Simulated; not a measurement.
# Sc2Al: one candidate of a structure search, part 3 of 4

The task: take a trial cell of Sc2Al to zero force and stress, then test the end with a random kick.

DFT PBE, scalar-relativistic, plane waves, PAW. The steps go on from the part before.

## (7) Reference for the kick test

File input.yaml:

```yaml
crystal:
  lattice:
    - [1.6168665079, -2.8004949408, 0.0]
    - [-4.8505995238, -2.8004949407, 0.0]
    - [0.0, 0.0, -14.641981189]
  atoms:
    - { symbol: Sc, position: [0.5, 0.8333333333, 0.2294697328] }
    - { symbol: Sc, position: [1.0, 0.3333333333, 0.2294697328] }
    - { symbol: Sc, position: [0.5, 0.8333333333, 0.5891872665] }
    - { symbol: Sc, position: [1.0, 0.3333333333, 0.5891872665] }
    - { symbol: Sc, position: [1.0, 0.6666666667, 0.7705302672] }
    - { symbol: Sc, position: [0.5, 0.1666666667, 0.7705302672] }
    - { symbol: Sc, position: [1.0, 0.6666666667, 0.4108127335] }
    - { symbol: Sc, position: [0.5, 0.1666666667, 0.4108127335] }
    - { symbol: Al, position: [0.5, 0.8333333333, 0.9287867538] }
    - { symbol: Al, position: [1.0, 0.3333333333, 0.9287867538] }
    - { symbol: Al, position: [1.0, 0.6666666667, 0.0712132462] }
    - { symbol: Al, position: [0.5, 0.1666666667, 0.0712132462] }
basis:
  ecutwfc: 420
kpoints:
  mp_grid: { grid: [6, 4, 2] }
hamiltonian:
  xc: pbe
scf:
  occupations: { method: gaussian, width: 0.2 }
  lower_state_search: "off"
output:
  forces: true
  stress: true
  eigenvalues: true
```

Started as:

```
$ dft run input.yaml --threads 1 --pin off --max-ram 2560MiB --backend cpu --events-out ev --progress --plain --runs-dir out
```

Log, shortened:

```text
Warning: RAYON_NUM_THREADS=1 ignored (pool sized by the plan → 1); use --threads N
[...]
Pseudopotentials: kind: paw
Pseudopotential: Sc, paw, valence charge 11, recommended cutoff 420 eV (normal), Sc.paw
Pseudopotential: Al, paw, valence charge 3, recommended cutoff 420 eV (normal), Al.paw
Functional definition: PBE
[...]
Crystal: 12 atoms, lattice volume = 265.197 Å³
[...]
  atom   5  Sc    -0.00091166    -0.00052635     0.05158545
  atom   6  Sc    -0.00091166    -0.00052635     0.05158545
  atom   7  Sc     0.00086890     0.00050166     0.02482777
  atom   8  Sc     0.00086890     0.00050166     0.02482777
[...]
--- Stress (GPa, compression-positive) ---
       -0.152167       0.028789      -0.022292
        0.028789      -0.185409      -0.012870
       -0.022292      -0.012870       0.353319
  P = ⅓ Tr σ = 0.0052 GPa (0.052 kbar)
--- Band table (eV; the first three rows and the last of 24) ---
[...]
```

It took 5.7 s on 1 thread of AMD EPYC 9R45 (Zen 5), shared host; peak memory 0.69 GiB.

The cell holds 12 atoms, 2 times the relaxed one.

(Continued in part 4 of 4.)
